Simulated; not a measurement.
**EuI3 under changes of volume**

One of the cells (25.286 Å³/atom); the others are scaled copies at fixed shape and fractional positions:

```
Eu I
1.0
     0.00000    3.69804    3.69804
     3.69804    0.00000    3.69804
     3.69804    3.69804    0.00000
Eu I
1 3
Direct
  0.00000 0.00000 0.00000
  0.50000 0.50000 0.50000
  0.25000 0.25000 0.25000
  0.75000 0.75000 0.75000
```

The cell comes from a database or a generator and needn't be the stable form of this composition.

* Program: an electronic-structure code
* Functional: PBE
* Potentials or basis: built-in PAW
* Cutoff: 420 eV (not typed: the program's choice for these potentials)
* k mesh: 6 × 6 × 6
* Occupations: fermi-dirac, width 0.05 eV
* Spin: collinear spin, ferromagnetic start
* Starting moments: [7.0, 0.0, 0.0, 0.0] μB

```tsv
volume (Å³/atom)	energy over the lowest point (meV/atom)	pressure (GPa)
23.769	400.56	28.3
24.275	315.61	25.6
24.781	238.84	23.1
25.286	169.52	20.9
25.792	106.99	18.8
26.298	?	?
26.804	0.00	15.2
```

Problem. What does the run at 26.298 Å³/atom give?

Solution. Energy over the lowest point 50.67 meV/atom; pressure 17.0 GPa.

Worked out: A Birch-Murnaghan fit of order 3 (a polynomial in V^(-2/3)) to the other rows has no minimum within the range. It gives 50.62 meV/atom at 26.298 Å³/atom, against the run's 50.67, and -dE/dV = 16.9 GPa, against 17.0.

Energies are extrapolated to zero smearing.

Caveats: without U or exact exchange the f levels are misplaced, which can close gaps and shift moments and volumes.

Time and hardware: 7 timed runs behind this (PBE single point; inputs of 4 atoms) took 4.5 to 5.8 s of wall time each (median 5.2 s), on 2 threads of Intel Xeon 6975P-C (Granite Rapids). Launch command: `dft run input.yaml --threads 2 --pin off --max-ram 5632MiB --backend cpu --events-out ev --progress --plain --runs-dir out`. The hosts were shared with other jobs. The program was a development build.
